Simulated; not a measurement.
# SrMn2As2: the cost of one run

Method: DFT r²SCAN, scalar-relativistic, plane waves, PAW.

### 1 The starting structure

Symmetry: P-3m1, No. 164, trigonal system. Conventional cell: a = 4.353 Å, b = 4.353 Å, c = 7.358 Å, α = 90.00°, β = 90.00°, γ = 120.00°. Sr (site symmetry -3m) is surrounded by 6 As at 3.19 Å. Around Mn (site symmetry 3m) lie 4 As at 2.63 to 2.65 Å. As (site symmetry 3m) has 4 Mn at 2.63 to 2.65 Å and 3 Sr at 3.19 Å as nearest neighbours.

Coordinates:

```
CELL_PARAMETERS angstrom
4.35251 0.00000 0.00000
-2.17625 3.76938 0.00000
0.00000 0.00000 7.35754
ATOMIC_POSITIONS crystal
Sr 0.00000 0.00000 0.00000
Mn 0.33333 0.66667 0.62763
Mn 0.66667 0.33333 0.37237
As 0.33333 0.66667 0.26691
As 0.66667 0.33333 0.73309
```

This cell comes from an earlier session at r²SCAN: 24.142 Å³/atom at 0.06 GPa, on a 12×12×6 mesh.

### 2 Antiferromagnetic, in the cell as typed

File input.yaml:

```yaml
crystal:
  lattice:
    - [4.3525050031, 0.0, 0.0]
    - [-2.1762525016, 3.7693799028, 0.0]
    - [0.0, 0.0, 7.3575429416]
  atoms:
    - { symbol: Sr, position: [0.0, 0.0, 0.0] }
    - { symbol: Mn, position: [0.3333333333, 0.6666666667, 0.6276332437], spin: 3.5 }
    - { symbol: Mn, position: [0.6666666667, 0.3333333333, 0.3723667563], spin: -3.5 }
    - { symbol: As, position: [0.3333333333, 0.6666666667, 0.2669140727] }
    - { symbol: As, position: [0.6666666667, 0.3333333333, 0.7330859273] }
basis:
  ecutwfc: 500
  ecutrho_ratio: 4
kpoints:
  mp_grid: { grid: [12, 12, 6] }
hamiltonian:
  xc: r2scan
scf:
  occupations: { method: gaussian, width: 0.05 }
  lower_state_search: "off"
output:
  forces: true
  stress: true
  eigenvalues: true
  populations: true
magnetization:
  spin_polarized: true
```

Command:

```
dft run input.yaml --threads 4 --pin off --max-ram 10240MiB --backend cpu --events-out ev --progress --plain --runs-dir out
```

**Question.** How long does this run take on 4 threads of Arm Neoverse V1, shared host, and how much memory does it need?

About 1.7 min, with a peak of 1.4 GiB.
